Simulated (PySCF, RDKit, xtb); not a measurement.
# Solving BSeO−, step by step, part 3 of 3

Given the formula BSeO− (charge -1) and nothing else, which arrangement of the atoms is the most stable in the gas at 200 K, and what are its properties?

xtb, the unnamed code and PySCF; isolated molecules.

### 16 NMR shieldings (GIAO PBE0/pcSseg-1)

An in-house driver calls PySCF's response routines at GIAO PBE0/pcSseg-1; it has no typed input.

What it wrote:

```text
coarse grid: 17696 points
cycle   1  E = -2500.9824673564  dE = -7.774e-01  |g| = 1.022e+00  |ddm| = 1.928e+00
cycle   2  E = -2500.4016896708  dE =  5.808e-01  |g| = 1.867e+00  |ddm| = 1.977e+00
cycle   3  E = -2501.0993054070  dE = -6.976e-01  |g| = 3.299e-01  |ddm| = 1.690e+00
cycle   4  E = -2501.1234632349  dE = -2.416e-02  |g| = 3.700e-02  |ddm| = 3.000e-01
cycle   5  E = -2501.1235758089  dE = -1.126e-04  |g| = 3.653e-02  |ddm| = 8.855e-02
cycle   6  E = -2501.1239078375  dE = -3.320e-04  |g| = 3.742e-03  |ddm| = 4.063e-02
cycle   7  E = -2501.1239114752  dE = -3.638e-06  |g| = 1.052e-03  |ddm| = 4.189e-03
final grid: 35496 points
cycle   8  E = -2501.1239288382  dE =  1.261e-07  |g| = 1.287e-03  |ddm| = 1.945e-03
cycle   9  E = -2501.1239283351  dE =  5.031e-07  |g| = 1.976e-03  |ddm| = 2.304e-03
cycle  10  E = -2501.1239292050  dE = -8.699e-07  |g| = 3.824e-04  |ddm| = 1.383e-03
cycle  11  E = -2501.1239292286  dE = -2.358e-08  |g| = 6.336e-05  |ddm| = 2.842e-04
cycle  12  E = -2501.1239292296  dE = -1.017e-09  |g| = 5.114e-06  |ddm| = 6.423e-05
cycle  13  E = -2501.1239292296  dE = -5.002e-12  |g| = 3.640e-07  |ddm| = 6.067e-06
converged SCF energy = -2501.1239292296

GIAO shielding tensors (ppm)
atom      isotropic    diamagn.    paramagn.     s11        s22        s33       span
  0 B       74.586     204.018    -129.432     -3.284     -3.284    230.326    233.610
  1 O      108.924     399.922    -290.998    -44.662    -44.662    416.096    460.757
  2 Se    2676.934    3004.623    -327.689   2510.354   2510.356   3010.092    499.738
```

It took 2.6 s on 2 threads of Arm Neoverse V1, shared host; peak memory 0.24 GiB.

Isotropic shieldings, averaged over atoms that the bond graph makes equivalent (absolute, not shifts; non-relativistic, which misses 10 ppm and more beside bromine and heavier atoms):

```csv
atoms,shielding (ppm)
B1,74.6
O2,108.9
Se3,2676.9
```

### 17 One electron fewer at the same geometry (PBE0/def2-TZVPD)

run.py

```python
from pyscf import gto, dft

mol = gto.Mole()
mol.atom = [
    ('B', (0.513430, -0.276270, 0.024764)),
    ('O', (0.826659, -1.397231, -0.388405)),
    ('Se', (0.044810, 1.402039, 0.643411)),
]
mol.verbose = 3
mol.max_memory = 3720
mol.spin = 1
mol.basis = 'def2-tzvpd'
mol.charge = 0
mol.build()

mf = dft.UKS(mol)
mf.xc = 'pbe0'
mf = mf.density_fit(auxbasis='def2-universal-jkfit')
mf.max_cycle = 100
mf.grids.level = 3
mf.conv_tol = 1e-09
mf.kernel()
if not mf.converged:
    mf = mf.newton().run(mf.mo_coeff, mf.mo_occ)
for _ in range(3):
    mo, _, stable, _ = mf.stability(return_status=True)
    if stable:
        break
    mf.kernel(mf.make_rdm1(mo, mf.mo_occ))

etot = mf.e_tot
print('E = %.10f Eh' % etot)
```

Started as:

```console
$ OMP_NUM_THREADS=2 python run.py
```

What it wrote:

```text
WARN: HOMO -0.291193961808712 >= LUMO -0.291193961808707

converged SCF energy = -2501.29858223423  <S^2> = 0.75866915  2S+1 = 2.0086504
<class 'pyscf.df.df_jk.DFUKS'> wavefunction is stable in the internal stability analysis
E = -2501.2985822342 Eh
```

It took 69 s on 2 threads of Arm Neoverse V1, shared host; peak memory 0.46 GiB.

### 18 The triplet at the same geometry (PBE0/def2-TZVPD)

input.xyz

```xyz
3

B      0.513430    -0.276270     0.024764
O      0.826659    -1.397231    -0.388405
Se     0.044810     1.402039     0.643411
```

job.py

```python
from pyscf import gto, dft

mol = gto.M(
    atom='input.xyz',
    spin=2,
    max_memory=3720,
    basis='def2-tzvpd',
    charge=-1,
    verbose=3,
)

mf = dft.UKS(mol, xc='pbe0')
mf = mf.density_fit(auxbasis='def2-universal-jkfit')
mf.grids.level = 3
mf.conv_tol = 1e-09
mf.max_cycle = 100
mf.kernel()
if not mf.converged:
    mf = mf.newton().run(mf.mo_coeff, mf.mo_occ)
for _ in range(3):
    mo, _, stable, _ = mf.stability(return_status=True)
    if stable:
        break
    mf.kernel(mf.make_rdm1(mo, mf.mo_occ))

energy = mf.e_tot
print('E(%s) = %.9f' % ('PBE0', energy))
```

Started as:

```console
$ OMP_NUM_THREADS=2 python job.py
```

What it wrote:

```text
WARN: HOMO -0.0375753152523526 >= LUMO -0.291193961808707

WARN: HOMO 0.0718050022727912 >= LUMO 0.051949217159998

WARN: HOMO 0.0733412063273748 >= LUMO -0.0214829393459794

WARN: HOMO 0.0401601049690541 >= LUMO -0.0929792171429753

WARN: HOMO 0.0415663855009782 >= LUMO -0.0693161438791208

WARN: HOMO 0.0393047943415326 >= LUMO -0.07380363726773

WARN: HOMO 0.0361775162048303 >= LUMO -0.0798900826886424

WARN: HOMO 0.0351383445192113 >= LUMO -0.0815333179327453

WARN: HOMO 0.0346546426201186 >= LUMO -0.0830599924728759

WARN: HOMO 0.0346010977895972 >= LUMO -0.0834969826966372

WARN: HOMO 0.0345626329490472 >= LUMO -0.08357078668854

WARN: HOMO 0.0346021140091253 >= LUMO -0.0834758547871601

WARN: HOMO 0.0346091603190857 >= LUMO -0.0834549149590913

WARN: HOMO 0.0346160928440966 >= LUMO -0.0834329134938372

WARN: HOMO 0.0346168986553792 >= LUMO -0.0834324212074335

WARN: HOMO 0.0346168532616247 >= LUMO -0.0834326897143356

converged SCF energy = -2501.29188884742  <S^2> = 2.0061035  2S+1 = 3.0040663
<class 'pyscf.df.df_jk.DFUKS'> wavefunction is stable in the internal stability analysis
E(PBE0) = -2501.291888847
```

Run time: 61 s. Hardware: 2 threads of Arm Neoverse V1, shared host; peak memory 0.46 GiB.

### 19 Stability of the closed-shell solution (PBE0/def2-SVP)

input.py

```python
from pyscf import gto, dft

molecule = gto.M(
    atom='''
B      0.513430    -0.276270     0.024764
O      0.826659    -1.397231    -0.388405
Se     0.044810     1.402039     0.643411
''',
    charge=-1,
    basis='def2-svp',
    spin=0,
    verbose=3,
    max_memory=3720,
)

calc0 = dft.RKS(molecule, xc='pbe0')
calc0 = calc0.density_fit(auxbasis='def2-universal-jkfit')
calc0.grids.level = 3
calc0.max_cycle = 100
calc0.kernel()
if not calc0.converged:
    calc0 = calc0.newton().run(calc0.mo_coeff, calc0.mo_occ)

etot = calc0.e_tot
print('E = %.10f Eh' % etot)
mo_i, mo_e, stable_i, stable_e = calc0.stability(internal=True, external=True, return_status=True)
print('stable: internal', stable_i, 'external', stable_e)
```

Started as:

```console
$ OMP_NUM_THREADS=2 python input.py
```

What it wrote:

```text
converged SCF energy = -2501.01073881466
E = -2501.0107388147 Eh
<class 'pyscf.df.df_jk.DFRKS'> wavefunction is stable in the internal stability analysis
<class 'pyscf.df.df_jk.DFRKS'> wavefunction is stable in the real -> complex stability analysis
<class 'pyscf.df.df_jk.DFRKS'> wavefunction is stable in the RHF/RKS -> UHF/UKS stability analysis
stable: internal True external True
```

Wall time 14 s (2 threads of Arm Neoverse V1, shared host); peak memory 0.3 GiB.

### 20 What came out

What follows sums up all 3 parts.

| quantity | value |
| --- | --- |
| lowest structure found | O=B[Se-], singlet |
| next finalist | O=B[Se-], triplet, 76.6 kcal/mol higher in G |
| share at equilibrium, among the finalists | 100.0 % |
| funnel | 7 starts, 2 minima at GFN2-xTB from these starts (6 with those found later), 5 screening runs, 1 rescued, 3 relaxed, 3 ranked |
| lowest excitation (TD-B3LYP/def2-SVPD) | 4.20 eV (f = 0.054) |
| lowest triplet excitation, same level, Tamm-Dancoff | 4.06 eV |

In words: The search ends on `O=B[Se-]`. The margin of 76.6 kcal/mol over the next finalist is beyond the usual error of the last level; it says nothing of structures that weren't ranked. PBE0-D3(BJ)/def2-SVPD, HF/def2-SVPD and MP2/def2-SVPD already put its bonding pattern lowest among the structures in one piece. In an anion, excitations above the detachment energy lie in the continuum and hang on the basis, so they needn't be bound states. Lowest found is not proven lowest: the search is finite, and each finalist counts with one conformer.
